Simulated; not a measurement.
**AsBFH5Si: comparison of dispersion corrections, by script**

The task is a comparison of dispersion corrections, for AsBFH5Si. SMILES: B[SiH](F)[AsH2].

All numbers are computed with an electronic-structure code, driven from Python. The levels of theory stand in the script.

## (1) The structure

Bond lengths: B1–Si2 1.891 Å, Si2–F3 1.656 Å, Si2–As4 2.299 Å, B1–H5 1.246 Å, B1–H6 1.159 Å, Si2–H7 1.471 Å, As4–H8 1.599 Å, As4–H9 1.625 Å. Angles: B1–Si2–F3 108.3°, B1–Si2–As4 110.6°, B1–Si2–H7 111.7°, F3–Si2–As4 108.2°, F3–Si2–H7 108.3°, As4–Si2–H7 109.7°, Si2–B1–H5 118.6°, Si2–B1–H6 125.0°, H5–B1–H6 116.3°, Si2–As4–H8 90.2°, Si2–As4–H9 91.2°, H8–As4–H9 90.5°.

No structure file is read: the coordinates are typed or built in the script.

## (2) The code

disp_asbfh5si.py

```python
# -*- coding: utf-8 -*-
import dft as az
from ase import Atoms

BASIS_SET = "def2-SVP"

atoms = Atoms(["B", "Si", "F", "As", "H", "H", "H", "H", "H"], positions=[
    (-0.7131, 1.0252, 0.6664),
    (0.735, 0.3671, -0.3564),
    (2.1296, 0.6103, 0.5019),
    (0.5034, -1.8897, -0.7277),
    (-1.4312, 1.9195, 0.1789),
    (-1.0093, 0.6465, 1.7211),
    (0.8558, 1.0709, -1.6421),
    (-1.0174, -1.6672, -1.1696),
    (0.0357, -2.1288, 0.8104),
])
molecule = az.Crystal.molecule_from_ase(atoms)

setup = molecule.calculation().basis(gaussian=BASIS_SET)
for name in ["blyp", "r2scan"]:
    for correction in ("d3bj", "d4"):
        summary = setup.functional(name, dispersion=correction).run(threads=1, backend="cpu").report
        print(f"{name:8s} {correction:5s} total {summary['free_energy_ev']:.5f} eV, of which dispersion {1000 * summary['dispersion']['energy']['ev']:.2f} meV")
```

## (3) Running it

Started as:

```
$ python disp_asbfh5si.py
```

The log of the run:

```text
blyp     d3bj  total -72181.58039 eV, of which dispersion -457.09 meV
blyp     d4    total -72181.56278 eV, of which dispersion -439.48 meV
DeckWarning: the engine holds no damping parameters fitted to this dispersion correction and functional, so the run takes those fitted to r2scan beside the three-body term, which d3bj leaves out (hamiltonian.dispersion, under Limitations)
r2scan   d3bj  total -72178.51300 eV, of which dispersion -56.75 meV
r2scan   d4    total -72178.50339 eV, of which dispersion -47.14 meV
```

(Warnings from the package without file and line.)

Run time: 16 s. Hardware: 1 thread of Arm Neoverse V2, shared host; peak memory 0.23 GiB.

## (4) What each run gave

The 4 runs, in the order started:

```csv
run,functional,dispersion,energy (eV),SCF cycles,CPU time (s)
1,blyp,d3bj,-72181.5804,16,2.5
2,blyp,d4,-72181.5628,16,2.4
3,r2scan,d3bj,-72178.5130,17,5.4
4,r2scan,d4,-72178.5034,17,5.5
```

Totals under unlike functionals or potentials can't be compared directly.

## (5) Outcome

```
         quantity                  value
dispersion energy  -457.09 to -47.14 meV
    runs compared                      4
```

The dispersion term depends on the functional it is damped for, so it isn't a property of the molecule alone. All 4 runs converged, in 16 to 17 cycles. The geometry is a force-field or estimated start, not a minimum of this method, and the basis set is short of its limit. D4 holds the three-body term, and d3bj doesn't. A dispersion term here runs with damping parameters fitted for another variant or functional.
